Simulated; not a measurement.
**CsK3 and its free atoms: cohesive energy from free atoms from a Python script**

Computed with an electronic-structure code, driven from Python. Level of theory: DFT PBEsol, plane waves, PAW.

## (1) Starting point

CsK3 Pm-3m: It takes space group Pm-3m (No. 221, cubic). Conventional cell: a = 7.034 Å, b = 7.034 Å, c = 7.034 Å, α = 90.00°, β = 90.00°, γ = 90.00°.

K Pmmm: The structure is orthorhombic, space group Pmmm (No. 47). The conventional cell has a = 10.000 Å, b = 10.500 Å, c = 11.000 Å, α = 90.00°, β = 90.00°, γ = 90.00°.

Cs Pmmm: It takes space group Pmmm (No. 47, orthorhombic). The conventional cell has a = 10.000 Å, b = 10.500 Å, c = 11.000 Å, α = 90.00°, β = 90.00°, γ = 90.00°.

The script holds or builds the structure itself.

## (2) Script

Contents of csk3.py:

```python
"""Binding of CsK3 against spin-polarised atoms in a box."""

from collections import Counter
import warnings

import dft as az


def counts(outcome):
    return Counter(site.symbol for site in outcome.lattice.sites)

UNPAIRED = {"K": 1, "Cs": 1}  # unpaired electrons of the free atoms


def solve(name, crystal):
    calc = (
        crystal.calculation()
        .functional(az.Functional.PBESOL)
        .basis(510)
        .kpoints(spacing=0.33)
        .occupations("fermi_dirac", width=0.02)
    )
    if name.endswith(" atom"):
        calc = calc.kpoints(1, 1, 1).occupations("fermi_dirac", width=0.01)
        if UNPAIRED[name.split()[0]]:
            calc = calc.spin("collinear")
        return calc.run()
    calc = calc.relax(force_tolerance=0.03, max_steps=60, cell=True)
    return calc.run()


def main() -> None:
    warnings.simplefilter("ignore", az.DeckWarning)

    phases = {}
    csk3 = (
        az.Lattice.from_parameters(7.034294, 7.034294, 7.034294, alpha=90.0, beta=90.0, gamma=90.0)
        .atom("K", [0.0, 0.5, 0.5])
        .atom("K", [0.5, 0.0, 0.5])
        .atom("K", [0.5, 0.5, 0.0])
        .atom("Cs", [0.0, 0.0, 0.0])
    )
    phases["CsK3"] = csk3
    # free atoms: a low-symmetry box, moments by the rule of Hund
    for element, moment in UNPAIRED.items():
        phases[f"{element} atom"] = az.Lattice.orthorhombic(10.0, 10.5, 11.0).atom(element, (0.5, 0.5, 0.5), moment=moment or None)

    done = {}
    for name, crystal in phases.items():
        done[name] = solve(name, crystal)
        print(f"{name}: {done[name].report['energy_sigma0_ev']:.4f} eV, {len(done[name].lattice.sites)} atoms")

    print({element: round(done[f"{element} atom"].report["magnetization_mub"], 2) for element in UNPAIRED}, "muB on the free atoms")
    solid = done["CsK3"]
    n = counts(solid)
    binding = (sum(k * done[f"{e} atom"].report["energy_sigma0_ev"] for e, k in n.items()) - solid.report["energy_sigma0_ev"]) / sum(n.values())
    print(f"cohesive energy {binding:.3f} eV/atom = {96.4853 * binding:.0f} kJ/mol of atoms (no zero-point energy)")


if __name__ == "__main__":
    main()
```

## (3) The run

Run with:

```
$ python csk3.py
```

**Question.** How long does this script take on 1 thread of Arm Neoverse V2, shared host, and how much memory does it need?

About 71 s, with a peak of 1.1 GiB.
